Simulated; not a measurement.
# Ca4Mg3C8O24: the cost of one run

Method: DFT LDA, plane waves, PAW, scalar-relativistic, no spin polarisation.

**1. The starting structure**

The cell holds 39 atoms (C8Ca4Mg3O24): a = 7.698 Å, b = 7.698 Å, c = 7.698 Å, α = 77.28°, β = 77.28°, γ = 77.28°.

Its coordinates follow in the input file.

**2. Run 1**

220 steps of 1.5 fs under a Nosé-Hoover thermostat at 500 K.

Input file input.yaml:

```yaml
crystal:
  lattice:
    - [-4.8069, -2.775265, 5.334]
    - [4.8069, -2.775265, 5.334]
    - [0.0, 5.55053, 5.334]
  atoms:
    - { symbol: Ca, position: [0.0, 0.0, 0.0] }
    - { symbol: Mg, position: [0.5, 0.5, 0.5] }
    - { symbol: C, position: [0.24293, 0.24293, 0.24293] }
    - { symbol: C, position: [0.75707, 0.75707, 0.75707] }
    - { symbol: O, position: [0.61997, 0.38562, 0.72617] }
    - { symbol: O, position: [0.72617, 0.61997, 0.38562] }
    - { symbol: O, position: [0.38562, 0.72617, 0.61997] }
    - { symbol: O, position: [0.38003, 0.61438, 0.27383] }
    - { symbol: O, position: [0.27383, 0.38003, 0.61438] }
    - { symbol: O, position: [0.61438, 0.27383, 0.38003] }
    - { symbol: Ca, position: [0.5, 0.5, 0.0] }
    - { symbol: Mg, position: [0.0, 0.0, 0.5] }
    - { symbol: C, position: [0.74293, 0.74293, 0.24293] }
    - { symbol: C, position: [0.25707, 0.25707, 0.75707] }
    - { symbol: O, position: [0.11997, 0.88562, 0.72617] }
    - { symbol: O, position: [0.22617, 0.11997, 0.38562] }
    - { symbol: O, position: [0.88562, 0.22617, 0.61997] }
    - { symbol: O, position: [0.88003, 0.11438, 0.27383] }
    - { symbol: O, position: [0.77383, 0.88003, 0.61438] }
    - { symbol: O, position: [0.11438, 0.77383, 0.38003] }
    - { symbol: Ca, position: [0.5, 0.0, 0.5] }
    - { symbol: Mg, position: [0.0, 0.5, 0.0] }
    - { symbol: C, position: [0.74293, 0.24293, 0.74293] }
    - { symbol: C, position: [0.25707, 0.75707, 0.25707] }
    - { symbol: O, position: [0.11997, 0.38562, 0.22617] }
    - { symbol: O, position: [0.22617, 0.61997, 0.88562] }
    - { symbol: O, position: [0.88562, 0.72617, 0.11997] }
    - { symbol: O, position: [0.88003, 0.61438, 0.77383] }
    - { symbol: O, position: [0.77383, 0.38003, 0.11438] }
    - { symbol: O, position: [0.11438, 0.27383, 0.88003] }
    - { symbol: Ca, position: [0.0, 0.5, 0.5] }
    - { symbol: C, position: [0.24293, 0.74293, 0.74293] }
    - { symbol: C, position: [0.75707, 0.25707, 0.25707] }
    - { symbol: O, position: [0.61997, 0.88562, 0.22617] }
    - { symbol: O, position: [0.72617, 0.11997, 0.88562] }
    - { symbol: O, position: [0.38562, 0.22617, 0.11997] }
    - { symbol: O, position: [0.38003, 0.11438, 0.77383] }
    - { symbol: O, position: [0.27383, 0.88003, 0.11438] }
    - { symbol: O, position: [0.61438, 0.77383, 0.88003] }
total_charge: -2
basis:
  ecutwfc: 420.0
kpoints:
  mp_grid: { grid: [1, 1, 1] }
hamiltonian:
  xc: lda
scf:
  occupations: { method: fermi_dirac, width: 0.05 }
  lower_state_search: "off"
md:
  timestep: 1.5
  n_steps: 220
  ensemble: nvt_nose_hoover
  temperature: 500.0
  initial_velocities: maxwell_boltzmann
  seed: 642282
  nose_hoover: { tau: 100.0, chain_length: 5 }
```

Run with:

```bash
dft run input.yaml --threads 1 --pin off --max-ram 3072MiB --backend cpu --events-out ev --progress --plain --runs-dir out
```

**Question.** How long does this run take on 1 thread of Arm Neoverse V1, shared host, and how much memory does it need?

About 15 min, with a peak of 0.51 GiB.
